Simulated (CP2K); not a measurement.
# AM1 run of CH2B2ClF (SMILES FB1CB1Cl)

Aim: the vertical singlet–triplet gap of CH2B2ClF at AM1, from 2 runs. 

Program for the calculation: CP2K 2026.2.

3 further runs of the same task are left out: 2 that didn't finish, 1 set aside as unsound or not needed.

### 1 The system as given

CH2B2ClF has 7 atoms, charge 0, and is taken as a singlet. As SMILES, `FB1CB1Cl`. The shape is that of a GFN2-xTB optimisation.

Bond lengths: F1–B2 1.320 Å, B2–C3 1.583 Å, B2–B4 1.540 Å, C3–B4 1.582 Å, B4–Cl5 1.696 Å, C3–H6 1.083 Å, C3–H7 1.085 Å. Some angles: F1–B2–C3 126.5°, F1–B2–B4 158.1°, C3–B2–B4 60.9°, B2–C3–B4 58.2°, B2–B4–C3 60.9°, B2–B4–Cl5 157.3°, C3–B4–Cl5 128.4°, B2–C3–H6 138.4°, B2–C3–H7 105.5°, B4–C3–H6 111.2°.

### 2 A single-point energy at AM1

The input, qs.inp:

```
&GLOBAL
  PROJECT_NAME qs
  RUN_TYPE ENERGY
  PRINT_LEVEL MEDIUM
&END

&FORCE_EVAL
  METHOD Quickstep
  &DFT
    &QS
      METHOD AM1
      EPS_DEFAULT 1.0E-10
      &SE
        &COULOMB
          CUTOFF [angstrom] 50
          RC_RANGE [angstrom] 0
        &END
        &EXCHANGE
          CUTOFF [angstrom] 50
          RC_RANGE [angstrom] 0
        &END
      &END
    &END
    &POISSON
      PERIODIC NONE
      POISSON_SOLVER ANALYTIC
    &END
    &SCF
      SCF_GUESS ATOMIC
      EPS_SCF 1.0E-07
      MAX_SCF 80
      &DIAGONALIZATION
        ALGORITHM STANDARD
      &END
      &MIXING
        METHOD DIRECT_P_MIXING
        ALPHA 0.4
      &END
    &END
    &PRINT
      &MOMENTS
        PERIODIC F
        REFERENCE COM
        MAX_MOMENT 1
      &END
      &MO ON
        ENERGIES T
        OCCUPATION_NUMBERS T
        NDIGITS 6
        &EACH
          QS_SCF 0
        &END
        ADD_LAST NUMERIC
      &END
      &HIRSHFELD OFF
      &END
    &END
  &END
  &SUBSYS
    # vacuum box
    &CELL
      ABC 10.5 11.9 10.4
      PERIODIC NONE
    &END
    &COORD
      F     -0.642610    -2.124100     0.515960
      B     -0.627100    -0.854470     0.154170
      C      0.568800     0.164640     0.347230
      B     -0.521180     0.364110    -0.782200
      Cl    -1.004410     1.804470    -1.536820
      H      0.765520     1.092350     0.869790
      H      1.460980    -0.447010     0.431860
    &END
    &TOPOLOGY
      &CENTER_COORDINATES
      &END
    &END
  &END
&END
```

Run with:

```sh
$ OMP_NUM_THREADS=1 cp2k.psmp -i qs.inp -o qs.out
```

The log of the run:

```text
CP2K| version string:                                       CP2K version 2026.2
[...]
 GLOBAL| Method name                                                        CP2K
[...]
 GLOBAL| Run type                                                         ENERGY
[...]
                             - Atoms:                                          7
[...]
                             - Spherical basis functions:                     22
[...]
 Number of electrons:                                                         26
[...]
     1 P_Mix/Diag. 0.40E+00    0.0     0.72488485       -36.8297758218 -3.68E+01
[...]
    19 DIIS/Diag.  0.58E-07    0.0     0.00000007       -42.3830664812 -9.24E-14
  *** SCF run converged in    19 steps ***
  Core-core repulsion energy [eV]:                           1474.00162491510628
  Core Hamiltonian energy [eV]:                             -1874.10537063536435
  Two-electron integral energy [eV]:                        -1506.39629063524012
  Electronic energy [eV]:                                   -2627.30351595298407
  Total energy [eV]:                                        -1153.30189103787825
  Atomic reference energy [eV]:                              1151.30668605107712
  Heat of formation [kcal/mol]:                               -46.01052367797359
[...]
 SE_DIPOLE| Moment [Debye]         -0.44697236       0.08685478      -0.40345645
 SE_DIPOLE| Derivative [a.u.]       0.00000000       0.00000000       0.00000000
 ENERGY| Total FORCE_EVAL ( QS ) energy [hartree]            -42.383066481200011
[...]
```

Wall time 0.24 s (1 thread of Arm Neoverse V1, shared host).

### 3 The triplet, same level

The input, mol.inp:

```
&GLOBAL
    PROJECT_NAME mol
    RUN_TYPE ENERGY
    PRINT_LEVEL MEDIUM
&END

&FORCE_EVAL
    METHOD QUICKSTEP
    &DFT
        MULTIPLICITY 3
        UKS T
        &QS
            METHOD AM1
            EPS_DEFAULT 1.0E-10
            &SE
                &COULOMB
                    CUTOFF [angstrom] 50
                    RC_RANGE [angstrom] 0
                &END
                &EXCHANGE
                    CUTOFF [angstrom] 50
                    RC_RANGE [angstrom] 0
                &END
            &END
        &END
        # isolated system
        &POISSON
            PERIODIC NONE
            POISSON_SOLVER ANALYTIC
        &END
        &SCF
            SCF_GUESS ATOMIC
            EPS_SCF 1.0E-07
            MAX_SCF 80
            ADDED_MOS 2
            &DIAGONALIZATION
                ALGORITHM STANDARD
            &END
            &MIXING
                METHOD DIRECT_P_MIXING
                ALPHA 0.4
            &END
        &END
        # extra output
        &PRINT
            &MOMENTS
                PERIODIC F
                REFERENCE COM
                MAX_MOMENT 1
            &END
            &MO ON
                ENERGIES T
                OCCUPATION_NUMBERS T
                NDIGITS 6
                &EACH
                    QS_SCF 0
                &END
                ADD_LAST NUMERIC
            &END
            &HIRSHFELD OFF
            &END
        &END
    &END
    # atoms, cell and kinds
    &SUBSYS
        &CELL
            ABC 10.5 11.9 10.4
            PERIODIC NONE
        &END
        &COORD
            F     -0.642610    -2.124100     0.515960
            B     -0.627100    -0.854470     0.154170
            C      0.568800     0.164640     0.347230
            B     -0.521180     0.364110    -0.782200
            Cl    -1.004410     1.804470    -1.536820
            H      0.765520     1.092350     0.869790
            H      1.460980    -0.447010     0.431860
        &END
        &TOPOLOGY
            &CENTER_COORDINATES
            &END
        &END
    &END
&END
```

Run with:

```sh
$ OMP_NUM_THREADS=1 cp2k.psmp mol.inp > mol.out
```

The log of the run:

```text
CP2K| version string:                                       CP2K version 2026.2
[...]
 GLOBAL| Method name                                                        CP2K
[...]
 GLOBAL| Run type                                                         ENERGY
[...]
                             - Atoms:                                          7
[...]
                             - Spherical basis functions:                     22
[...]
 Number of electrons:                                                         14
[...]
     1 P_Mix/Diag. 0.40E+00    0.0     0.57208022       -36.8297758218 -3.68E+01
[...]
    37 DIIS/Diag.  0.79E-07    0.0     0.00000009       -42.3076527794 -3.06E-13
  *** SCF run converged in    37 steps ***
  Core-core repulsion energy [eV]:                           1474.00162491510628
  Core Hamiltonian energy [eV]:                             -1876.52956449929115
  Two-electron integral energy [eV]:                        -1497.44368053324229
  Electronic energy [eV]:                                   -2625.25140476591196
  Total energy [eV]:                                        -1151.24977985080614
  Atomic reference energy [eV]:                              1151.30668605107712
  Heat of formation [kcal/mol]:                                 1.31228825725629
[...]
 SE_DIPOLE| Moment [Debye]         -0.75722234       0.62070595      -0.95820446
 SE_DIPOLE| Derivative [a.u.]       0.00000000       0.00000000       0.00000000
 ENERGY| Total FORCE_EVAL ( QS ) energy [hartree]            -42.307652779423954
[...]
```

It took 0.32 s on 1 thread of Arm Neoverse V1, shared host.

### 4 Summary of results

At AM1:

```
                                        quantity           value
                           singlet: total energy    -42.38307 Eh
                          singlet: dipole moment          0.61 D
                            singlet: HOMO energy        -9.75 eV
                      singlet: heat of formation  -46.0 kcal/mol
                           triplet: total energy    -42.30765 Eh
                          triplet: dipole moment          1.37 D
     triplet: HOMO energy (highest over α and β)        -7.77 eV
      triplet: LUMO energy (lowest over α and β)        -2.18 eV
                      triplet: heat of formation    1.3 kcal/mol
vertical energy of the triplet above the singlet        2.052 eV
```

What this shows: At this shape the triplet lies 2.05 eV (198 kJ/mol) above the singlet.
